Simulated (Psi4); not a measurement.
# UB3LYP/def2-TZVPP run of GeH3 (SMILES [GeH3])

Aim: the energy change on altering one bond length of GeH3 at UB3LYP/def2-TZVPP, from 2 runs. 

The results are computed with Psi4 1.11.

3 further runs of the same task are left out: 1 that didn't finish, 2 set aside as unsound or not needed. Runs told in other sessions of the task aren't counted.

## (1) The system as given

GeH3: 4 atoms, total charge 0, spin state doublet. As SMILES, `[GeH3]`. The shape is that of a PBE0-D4/def2-TZVP optimisation.

Bond lengths: Ge1–H2 1.539 Å, Ge1–H3 1.539 Å, Ge1–H4 1.539 Å. Angles: H2–Ge1–H3 111.1°, H2–Ge1–H4 111.1°, H3–Ge1–H4 111.1°.

## (2) The energy at UB3LYP/def2-TZVPP

The input, calc.dat:

```
memory 2200 mb

molecule geom {
  0 2
  Ge
  H 1 r2
  H 1 r3 2 a3
  H 1 r4 2 a4 3 d4

  r2 = 1.539089
  r3 = 1.539135
  a3 = 111.11836
  r4 = 1.539106
  a4 = 111.11762
  d4 = 124.27885
  units angstrom
  symmetry c1
}

set reference uks
set puream true
set e_convergence 1e-09
set d_convergence 1e-08
set scf_type pk
set dft_radial_points 99
set dft_spherical_points 590
set maxiter 100

E, wfn = energy("b3lyp/def2-TZVPP", return_wfn=True)
oeprop(wfn, "QUADRUPOLE", "MAYER_INDICES", "MULLIKEN_CHARGES", title="B3LYP")
```

On the command line:

```bash
$ psi4 -i calc.dat -o calc.out -n 1
```

calc.out, shortened:

```text
[...]
  Running in c1 symmetry.
[...]
  Nuclear repulsion =   33.632093081797727
[...]
  Multiplicity = 2
[...]
  Nalpha       = 18
  Nbeta        = 17
[...]
    Number of basis functions: 90
[...]
   @UKS iter   1: -2077.11879479715935   -1.62198e+00   3.49680e-02 ADIIS/DIIS
[...]
   @UKS iter  11: -2078.79931882573374   -2.31921e-11   4.18451e-09 DIIS
[...]
   @S^2 Observed:                7.513247194E-01
[...]
    Orbital Energies [Eh]
    ---------------------
    Alpha Occupied:
       1A   -398.741433     2A    -49.783718     3A    -44.306108
       4A    -44.303657     5A    -44.303657     6A     -6.218072
       7A     -4.393014     8A     -4.387524     9A     -4.387524
      10A     -1.213879    11A     -1.213111    12A     -1.213111
      13A     -1.209251    14A     -1.209251    15A     -0.558908
      16A     -0.355000    17A     -0.354998    18A     -0.220806
    Alpha Virtual:
      19A      0.020668    20A      0.041678    21A      0.041680
      22A      0.142218    23A      0.168488    24A      0.168488
      25A      0.190561    26A      0.190561    27A      0.281786
[...]
  @UKS Final Energy: -2078.79931882573374
   => Energetics <=
    Nuclear Repulsion Energy =             33.6320930817977271
    One-Electron Energy =               -2963.0930817716566708
    Two-Electron Energy =                 915.1401303604488930
    DFT Exchange-Correlation Energy =     -64.4784604963239190
    Empirical Dispersion Energy =           0.0000000000000000
    VV10 Nonlocal Energy =                  0.0000000000000000
    Total Energy =                      -2078.7993188257337351
  UHF NO Occupations:
  HONO-2 :   16  A 1.9999045
  HONO-1 :   17  A 1.9995519
[...]
 Multipole Moments:
 ------------------------------------------------------------------------------------
     Multipole            Electronic (a.u.)      Nuclear  (a.u.)        Total (a.u.)
 ------------------------------------------------------------------------------------
 L = 1.  Multiply by 2.5417464519 to convert [e a0] to [Debye]
 Dipole X            :         -1.2405550            1.2141436           -0.0264114
 Dipole Y            :         -0.6557806            0.6418070           -0.0139736
 Dipole Z            :         -0.4496603            0.4400998           -0.0095605
 Magnitude           :                                                    0.0313724
 L = 2.  Multiply by 1.3450342976 to convert [e a0^2] to [Debye ang]
 Quadrupole XX       :        -20.0846768            4.9246455          -15.1600313
 Quadrupole XY       :          3.4178086           -3.4795220           -0.0617134
[...]
  Mulliken Charges: (a.u.)
   Center  Symbol    Alpha    Beta     Spin     Total
       1    GE    16.45224 15.55025  0.90199 -0.00249
       2     H     0.51592  0.48325  0.03267  0.00084
       3     H     0.51593  0.48325  0.03267  0.00082
       4     H     0.51592  0.48325  0.03267  0.00083
   Total alpha = 18.00000, Total beta = 17.00000, Total charge = -0.00000
  Mayer Bond Indices:
  Total Bond Index:
  Irrep: 1 Size: 4 x 4
[...]
```

Run time: 15 s. Hardware: 1 thread of AMD EPYC 7R32 (Zen 2), shared host; peak memory 0.89 GiB.

## (3) The distorted shape: energy and forces at UB3LYP/def2-TZVPP

The input, geh3.in:

```
memory 2200 MB

molecule molecule1 {
  0 2
  Ge
  H 1 r2
  H 1 r3 2 a3
  H 1 r4 2 a4 3 d4

  r2 = 1.539089
  r3 = 1.539135
  a3 = 111.11836
  r4 = 1.77
  a4 = 111.11763
  d4 = 124.27886
  symmetry c1
}

set globals {
  reference uks
  puream true
  e_convergence 1e-09
  d_convergence 1e-08
  scf_type pk
  dft_radial_points 99
  dft_spherical_points 590
  maxiter 100
}

e_tot, wfn = gradient("b3lyp/def2-TZVPP", return_wfn=True)
oeprop(wfn, "DIPOLE", "MULLIKEN_CHARGES", "QUADRUPOLE", title="B3LYP")
```

On the command line:

```bash
$ psi4 -n 1 geh3.in geh3.out
```

geh3.out, shortened:

```text
[...]
  Running in c1 symmetry.
[...]
  Nuclear repulsion =   32.167329184550184
[...]
  Multiplicity = 2
[...]
  Nalpha       = 18
  Nbeta        = 17
[...]
    Number of basis functions: 90
[...]
   @UKS iter   1: -2077.06767212383465   -1.66258e+00   3.50524e-02 DIIS/ADIIS
[...]
   @UKS iter  13: -2078.78812641681088   -7.73070e-12   6.57696e-09 DIIS
[...]
   @S^2 Observed:                7.512796594E-01
[...]
  @UKS Final Energy: -2078.78812641681088
   => Energetics <=
    Nuclear Repulsion Energy =             32.1673291845501836
    One-Electron Energy =               -2960.0138228587429694
    Two-Electron Energy =                 913.5030981131241106
    DFT Exchange-Correlation Energy =     -64.4447308557421792
    Empirical Dispersion Energy =           0.0000000000000000
    VV10 Nonlocal Energy =                  0.0000000000000000
    Total Energy =                      -2078.7881264168113375
  UHF NO Occupations:
  HONO-2 :   16  A 1.9999104
  HONO-1 :   17  A 1.9995651
[...]
  -Total Gradient:
     Atom            X                  Y                   Z
    ------   -----------------  -----------------  -----------------
       1       -0.029571416870     0.025638365061     0.017595138710
       2       -0.001621764089    -0.000032549864    -0.001643635172
       3       -0.001622257080    -0.001531098676     0.000556842229
       4        0.032815617287    -0.024074734558    -0.016508357566
[...]
 Multipole Moments:
 ------------------------------------------------------------------------------------
     Multipole            Electronic (a.u.)      Nuclear  (a.u.)        Total (a.u.)
 ------------------------------------------------------------------------------------
 L = 1.  Multiply by 2.5417464519 to convert [e a0] to [Debye]
 Dipole X            :         -1.5294489            1.3962870           -0.1331619
 Dipole Y            :         -0.4435313            0.5176553            0.0741241
 Dipole Z            :         -0.3041112            0.3549643            0.0508531
 Magnitude           :                                                    0.1606627
 L = 2.  Multiply by 1.3450342976 to convert [e a0^2] to [Debye ang]
 Quadrupole XX       :        -21.8795401            6.5130481          -15.3664920
 Quadrupole XY       :          4.6335898           -4.5806247            0.0529651
[...]
```

Wall time 22 s (1 thread of AMD EPYC 7R32 (Zen 2), shared host); peak memory 0.88 GiB.

## (4) Results

Level: UB3LYP/def2-TZVPP.

| quantity | value |
| --- | --- |
| first shape: total energy | -2078.79932 Eh |
| first shape: dipole moment | 0.08 D |
| first shape: HOMO energy (highest over α and β) | -6.01 eV |
| first shape: LUMO energy (lowest over α and β) | -3.18 eV |
| first shape: ⟨S²⟩ | 0.751 |
| distorted shape: total energy | -2078.78813 Eh |
| distorted shape: dipole moment | 0.41 D |
| distorted shape: HOMO energy (highest over α and β) | -6.09 eV |
| distorted shape: LUMO energy (lowest over α and β) | -3.31 eV |
| distorted shape: ⟨S²⟩ | 0.751 |
| distorted shape: largest force on an atom | 2.258 eV/Å |
| energy change with the Ge1–H4 bond stretched from 1.539 to 1.770 Å | 0.305 eV |

What this shows: With the Ge1–H4 bond stretched from 1.539 to 1.770 Å the energy rises by 0.30 eV (7.0 kcal/mol). The first shape isn't relaxed at this level, so the change isn't measured from a minimum.
